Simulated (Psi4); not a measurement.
**HSE06/6-31G(d) (spherical functions) run of C2H6AlN (SMILES CC#[N+][AlH3-])**

Aim: the vertical singlet–triplet gap of C2H6AlN at HSE06/6-31G* (spherical functions), from 2 runs. 

The results are computed with Psi4 1.11.

5 further runs of the same task are left out: 4 that didn't finish, 1 set aside as unsound or not needed.

### 1 The system as given

C2H6AlN has 10 atoms, charge 0, and is taken as a singlet. As SMILES, `CC#[N+][AlH3-]`. The coordinates come from a PBE0-D4/def2-TZVP relaxation.

Bond lengths: C1–C2 1.442 Å, C2–N3 1.143 Å, N3–Al4 2.024 Å, C1–H5 1.091 Å, C1–H6 1.091 Å, C1–H7 1.091 Å, Al4–H8 1.600 Å, Al4–H9 1.600 Å, Al4–H10 1.600 Å. Some angles: C1–C2–N3 180.0°, C2–N3–Al4 179.8°, C2–C1–H5 109.6°, C2–C1–H6 109.7°, C2–C1–H7 109.6°, N3–Al4–H8 99.2°, N3–Al4–H9 99.2°, N3–Al4–H10 99.2°, H5–C1–H6 109.3°, H5–C1–H7 109.3°.

### 2 Energy and gradient at HSE06/6-31G(d) (spherical functions)

job.dat

```
memory 2200 mb

molecule mol {
  0 1
  C     -0.999500     1.544300    -1.216600
  C     -0.344500     0.533500    -0.424400
  N      0.175300    -0.267700     0.204000
  Al     1.099600    -1.682300     1.317900
  H     -1.498900     2.258500    -0.560000
  H     -1.738400     1.077100    -1.869700
  H     -0.261100     2.069000    -1.825000
  H      0.538100    -2.991100     0.588600
  H      0.491000    -1.317100     2.752000
  H      2.621300    -1.275300     1.036200
  units angstrom
  symmetry c1
}

set basis 6-31G*
set puream true
set e_convergence 1e-09
set d_convergence 1e-08
set scf_type pk
set dft_radial_points 99
set dft_spherical_points 590

energy_value = gradient('hse06')
print_variables()
```

On the command line:

```sh
$ psi4 job.dat job.out -n 1
```

job.out:

```text
[...]
  Running in c1 symmetry.
[...]
  Nuclear repulsion =  131.584283528494694
[...]
  Multiplicity = 1
[...]
  Nalpha       = 19
  Nbeta        = 19
[...]
    Number of basis functions: 72
[...]
   @RKS iter   1:  -376.48626236645839   -5.74858e-01   8.97427e-03 ADIIS/DIIS
[...]
   @RKS iter  11:  -376.70508322738863   -2.27374e-12   3.13349e-09 DIIS
[...]
    Orbital Energies [Eh]
    ---------------------
    Doubly Occupied:
       1A    -56.083486     2A    -14.453352     3A    -10.336035
       4A    -10.302459     5A     -4.105883     6A     -2.638834
       7A     -2.633120     8A     -2.633118     9A     -0.994313
      10A     -0.834995    11A     -0.573069    12A     -0.509378
      13A     -0.509359    14A     -0.508093    15A     -0.399698
      16A     -0.399694    17A     -0.335228    18A     -0.246409
      19A     -0.246395
[...]
  @RKS Final Energy:  -376.70508322738863
   => Energetics <=
    Nuclear Repulsion Energy =            131.5842835284946943
    One-Electron Energy =                -777.8150230307483071
    Two-Electron Energy =                 299.1417141218640268
    DFT Exchange-Correlation Energy =     -29.6160578469989950
    Empirical Dispersion Energy =           0.0000000000000000
    VV10 Nonlocal Energy =                  0.0000000000000000
    Total Energy =                       -376.7050832273886272
[...]
 Multipole Moments:
 ------------------------------------------------------------------------------------
     Multipole            Electronic (a.u.)      Nuclear  (a.u.)        Total (a.u.)
 ------------------------------------------------------------------------------------
 L = 1.  Multiply by 2.5417464519 to convert [e a0] to [Debye]
 Dipole X            :          0.4549738           -1.9450842           -1.4901104
 Dipole Y            :         -0.7153900            3.0049627            2.2895728
 Dipole Z            :          0.5551123           -2.3539534           -1.7988410
 Magnitude           :                                                    3.2708411
[...]
  -Total Gradient:
     Atom            X                  Y                   Z
    ------   -----------------  -----------------  -----------------
       1        0.000715585823    -0.001036625760     0.000894056468
       2        0.008469829676    -0.013056674393     0.010231966707
       3       -0.009493890452     0.014594664225    -0.011462540014
       4       -0.001092960724     0.001660893154    -0.001310630555
       5        0.001039636080    -0.001514950733    -0.000627124448
       6        0.001356913446     0.000226965172     0.001291141938
       7       -0.000792746622    -0.001228916635     0.001243967668
       8        0.000638463527     0.001297138381     0.000816067874
       9        0.000679900873    -0.000448520000    -0.001428956240
      10       -0.001523311786    -0.000489494363     0.000349037695
[...]
```

Run time: 35 s. Hardware: 1 thread of Intel Xeon 6975P-C (Granite Rapids), shared host; peak memory 1.3 GiB.

### 3 The triplet at the same level

job.inp

```
memory 2200 MB

molecule {
  0 3
  C     -0.999500     1.544300    -1.216600
  C     -0.344500     0.533500    -0.424400
  N      0.175300    -0.267700     0.204000
  Al     1.099600    -1.682300     1.317900
  H     -1.498900     2.258500    -0.560000
  H     -1.738400     1.077100    -1.869700
  H     -0.261100     2.069000    -1.825000
  H      0.538100    -2.991100     0.588600
  H      0.491000    -1.317100     2.752000
  H      2.621300    -1.275300     1.036200
  symmetry c1
}

set basis 6-31G*
set reference uks
set puream true
set e_convergence 1e-09
set d_convergence 1e-08
set scf_type pk
set dft_radial_points 99
set dft_spherical_points 590
set maxiter 100

e, wfn = gradient('hse06', return_wfn=True)
oeprop(wfn, 'LOWDIN_CHARGES', 'MULLIKEN_CHARGES', 'MAYER_INDICES', title='HSE06')
```

On the command line:

```sh
$ psi4 -i job.inp -o job.out -n 1
```

job.out, cut to the lines that bear on the results:

```text
[...]
  Running in c1 symmetry.
[...]
  Nuclear repulsion =  131.584283528494694
[...]
  Multiplicity = 3
[...]
  Nalpha       = 20
  Nbeta        = 18
[...]
    Number of basis functions: 72
[...]
   @UKS iter   1:  -376.13788149057893   -2.26477e-01   1.06536e-02 ADIIS/DIIS
[...]
   @UKS iter  29:  -376.48528785226171   -5.91172e-12   1.63932e-09 DIIS
[...]
   @S^2 Observed:                2.011715424E+00
[...]
  @UKS Final Energy:  -376.48528785226171
   => Energetics <=
    Nuclear Repulsion Energy =            131.5842835284946943
    One-Electron Energy =                -778.1635127137553809
    Two-Electron Energy =                 299.7342935744970305
    DFT Exchange-Correlation Energy =     -29.6403522414979967
    Empirical Dispersion Energy =           0.0000000000000000
    VV10 Nonlocal Energy =                  0.0000000000000000
    Total Energy =                       -376.4852878522617061
[...]
 Multipole Moments:
[...]
  -Total Gradient:
     Atom            X                  Y                   Z
    ------   -----------------  -----------------  -----------------
       1       -0.012211741165     0.019221595591    -0.014827138126
       2        0.108845313820    -0.185648849791     0.139255481414
       3       -0.132715165277     0.207633396579    -0.161613291336
       4        0.015069573447    -0.060904715716     0.017351239430
       5        0.006124134800    -0.006795766873     0.000045984181
       6        0.013967864751    -0.005264626740     0.013789710601
       7       -0.000945998739    -0.001881965190     0.003007422912
       8        0.002922678978     0.017106425697     0.004008151338
       9        0.004839430678     0.008379230221    -0.004838205047
      10       -0.005898722490     0.008160842869     0.003817426216
[...]
  Mulliken Charges: (a.u.)
   Center  Symbol    Alpha    Beta     Spin     Total
       1     C     3.23540  3.32615 -0.09075 -0.56155
       2     C     3.28138  2.48681  0.79457  0.23181
       3     N     4.00595  3.42032  0.58563 -0.42627
       4    AL     6.34531  6.32859  0.01672  0.32610
       5     H     0.41376  0.37203  0.04173  0.21421
       6     H     0.45291  0.35280  0.10011  0.19429
       7     H     0.39434  0.38269  0.01165  0.22297
       8     H     0.68082  0.33450  0.34631 -0.01532
       9     H     0.59523  0.49772  0.09752 -0.09295
      10     H     0.59490  0.49839  0.09651 -0.09329
[...]
```

Run time: 92 s. Hardware: 1 thread of Intel Xeon 6975P-C (Granite Rapids), shared host; peak memory 1.3 GiB.

### 4 Results

Level: HSE06/6-31G* (spherical functions).

| quantity | value |
| --- | --- |
| singlet: total energy | -376.70508 Eh |
| singlet: dipole moment | 8.31 D |
| singlet: HOMO energy | -6.70 eV |
| singlet: LUMO energy | -0.96 eV |
| singlet: HOMO–LUMO gap | 5.74 eV |
| singlet: largest force on an atom | 1.072 eV/Å |
| triplet: total energy | -376.48529 Eh |
| triplet: dipole moment | 2.03 D |
| triplet: HOMO energy (highest over α and β) | -1.88 eV |
| triplet: ⟨S²⟩ | 2.012 |
| triplet: largest force on an atom | 15.154 eV/Å |
| vertical energy of the triplet above the singlet | 5.981 eV |

At this shape the triplet lies 5.98 eV (138 kcal/mol) above the singlet. The largest force (singlet) is 1.07 eV/Å: the shape isn't a stationary point for this species at this level. Mulliken charges (triplet) run from -0.56 on C1 to +0.33 on Al4; they depend strongly on the basis.
